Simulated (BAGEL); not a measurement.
# C4H3B (SMILES C#CBC#C) at HF/def2-SVP (density fitting with qzvpp-jkfit)

Aim: the vertical singlet–triplet gap of C4H3B at HF/def2-SVP (density fitting with qzvpp-jkfit), from 2 runs. 

The calculation is run with BAGEL 1.2.2.

2 further runs of the same task are left out: 2 that didn't finish.

## (1) The structure to begin with

C4H3B: 8 atoms, total charge 0, spin state singlet. As SMILES, `C#CBC#C`. The coordinates come from a GFN2-xTB relaxation.

Bond lengths: C1–C2 1.206 Å, C2–B3 1.504 Å, B3–C4 1.505 Å, C4–C5 1.206 Å, C1–H6 1.052 Å, B3–H7 1.172 Å, C5–H8 1.052 Å. Angles: C1–C2–B3 179.7°, C2–B3–C4 118.9°, B3–C4–C5 179.9°, C2–C1–H6 179.8°, C2–B3–H7 120.6°, C4–B3–H7 120.5°, C4–C5–H8 179.9°.

## (2) A single-point energy at HF/def2-SVP (density fitting with qzvpp-jkfit)

Input file input.json:

```json
{ "bagel" : [

{
  "title" : "molecule",
  "basis" : "svp",
  "df_basis" : "qzvpp-jkfit",
  "angstrom" : true,
  "geometry" : [
    { "atom" : "C", "xyz" : [       0.041030,       1.945390,       1.388390 ] },
    { "atom" : "C", "xyz" : [       0.393200,       0.985860,       0.748600 ] },
    { "atom" : "B", "xyz" : [       0.837240,      -0.212670,      -0.044780 ] },
    { "atom" : "C", "xyz" : [      -0.199060,      -1.034970,      -0.761400 ] },
    { "atom" : "C", "xyz" : [      -1.028900,      -1.694440,      -1.336390 ] },
    { "atom" : "H", "xyz" : [      -0.263480,       2.783230,       1.947260 ] },
    { "atom" : "H", "xyz" : [       1.971960,      -0.502160,      -0.102500 ] },
    { "atom" : "H", "xyz" : [      -1.751990,      -2.270240,      -1.839170 ] }
  ]
},

{ "title" : "hf", "charge" : 0 },

{ "title" : "print", "file" : "orbitals.molden", "orbitals" : true }

]}
```

Run with:

```bash
BAGEL_NUM_THREADS=1 BAGEL input.json > input.out
```

The log of the run:

```text
* using 1 threads per process

  ===============================================================
  ===============================================================

  *** Geometry ***

  { "atom" : "C", "xyz" : [      0.077535,      3.676254,      2.623677 ] },
  { "atom" : "C", "xyz" : [      0.743040,      1.863005,      1.414649 ] },
  { "atom" : "B", "xyz" : [      1.582154,     -0.401888,     -0.084622 ] },
  { "atom" : "C", "xyz" : [     -0.376169,     -1.955810,     -1.438837 ] },
  { "atom" : "C", "xyz" : [     -1.944339,     -3.202028,     -2.525411 ] },
  { "atom" : "H", "xyz" : [     -0.497905,      5.259542,      3.679788 ] },
  { "atom" : "H", "xyz" : [      3.726464,     -0.948945,     -0.193697 ] },
  { "atom" : "H", "xyz" : [     -3.310781,     -4.290132,     -3.475528 ] },

  Number of auxiliary basis functions:      429

  Since a DF basis is specified, we compute 2- and 3-index integrals:
    o Being stored without compression. Storage requirement is 0.025 GB

  Number of basis functions:       85
  Number of electrons      :       32

    * METHOD: MOLECULE                             0.15

  *** RHF ***

  === Nuclear Repulsion ===
   106.0738963679

      * DIIS with orbital gradients will be used.

  === RHF iteration (svp) ===
      0       -177.51614856          0.01426720           0.03
      1       -177.62845511          0.00679436           0.03
      2       -177.64582915          0.00252370           0.03
      3       -177.64863405          0.00102931           0.03
      4       -177.64912569          0.00012375           0.03
      5       -177.64915246          0.00006508           0.03
      6       -177.64916288          0.00002610           0.03
      7       -177.64916454          0.00000870           0.03
      8       -177.64916469          0.00000231           0.03
      9       -177.64916469          0.00000106           0.03
     10       -177.64916469          0.00000028           0.03
     11       -177.64916469          0.00000007           0.03
     12       -177.64916469          0.00000003           0.03
     13       -177.64916469          0.00000002           0.03
     14       -177.64916469          0.00000001           0.03
    * SCF iteration converged.

    * Permanent dipole moment:
           (    0.317303,    -0.081478,    -0.017845) a.u.

    * METHOD: HF                                   0.61

    * METHOD: PRINT                                0.01

  ===============================================================
```

It took 0.93 s on 1 thread of Arm Neoverse V2, shared host; peak memory 0.1 GiB.

## (3) The triplet at the same level

input.json: that of step 2 with these lines changed.

```diff
@@ -19,3 +19,3 @@
 
-{ "title" : "hf", "charge" : 0 },
+{ "title" : "uhf", "charge" : 0, "nopen" : 2 },
```

Run with:

```bash
BAGEL_NUM_THREADS=1 BAGEL input.json > input.out
```

The log of the run:

```text
* using 1 threads per process

  ===============================================================
  ===============================================================

  *** Geometry ***

  { "atom" : "C", "xyz" : [      0.077535,      3.676254,      2.623677 ] },
  { "atom" : "C", "xyz" : [      0.743040,      1.863005,      1.414649 ] },
  { "atom" : "B", "xyz" : [      1.582154,     -0.401888,     -0.084622 ] },
  { "atom" : "C", "xyz" : [     -0.376169,     -1.955810,     -1.438837 ] },
  { "atom" : "C", "xyz" : [     -1.944339,     -3.202028,     -2.525411 ] },
  { "atom" : "H", "xyz" : [     -0.497905,      5.259542,      3.679788 ] },
  { "atom" : "H", "xyz" : [      3.726464,     -0.948945,     -0.193697 ] },
  { "atom" : "H", "xyz" : [     -3.310781,     -4.290132,     -3.475528 ] },

  Number of auxiliary basis functions:      429

  Since a DF basis is specified, we compute 2- and 3-index integrals:
    o Being stored without compression. Storage requirement is 0.025 GB

  Number of basis functions:       85
  Number of electrons      :       32

    * METHOD: MOLECULE                             0.15

  *** Open-shell HF ***

  === Nuclear Repulsion ===
   106.0738963679

      * DIIS with orbital gradients will be used.

  === UHF iteration (svp) ===
      0       -177.33637714          0.02628222           0.07
      1       -177.45425875          0.01239089           0.07
      2       -177.47101335          0.00679489           0.07
      3       -177.47789121          0.00165276           0.07
      4       -177.47976083          0.00067529           0.07
      5       -177.48071255          0.00034124           0.07
      6       -177.48153554          0.00031240           0.07
      7       -177.48202922          0.00029635           0.07
      8       -177.48252193          0.00031742           0.07
      9       -177.48251046          0.00027021           0.07
[... 53 lines of this table left out ...]
     63       -177.48325888          0.00000004           0.07
     64       -177.48325888          0.00000001           0.07
     65       -177.48325888          0.00000001           0.07
     66       -177.48325888          0.00000001           0.07
    * SCF iteration converged.

    * S^2 (UHF) is 2.2402

    * Permanent dipole moment:
           (    0.519817,    -0.132031,    -0.028906) a.u.

    * METHOD: UHF                                  4.80

    * METHOD: PRINT                                0.01

  ===============================================================
```

Run time: 5.1 s. Hardware: 1 thread of Arm Neoverse V2, shared host; peak memory 0.1 GiB.

## (4) What came out

Level: HF/def2-SVP (density fitting with qzvpp-jkfit).

| quantity | value |
| --- | --- |
| singlet: total energy | -177.64916 Eh |
| singlet: dipole moment | 0.83 D |
| singlet: HOMO energy | -10.90 eV |
| singlet: LUMO energy | 1.07 eV |
| singlet: HOMO–LUMO gap | 11.97 eV |
| triplet: total energy | -177.48326 Eh |
| triplet: dipole moment | 1.37 D |
| triplet: ⟨S²⟩ | 2.240 |
| vertical energy of the triplet above the singlet | 4.515 eV |

At this shape the triplet lies 4.51 eV (104 kcal/mol) above the singlet. ⟨S²⟩ (triplet) is 2.24 where a pure triplet has 2.00: the reference is spin-contaminated.
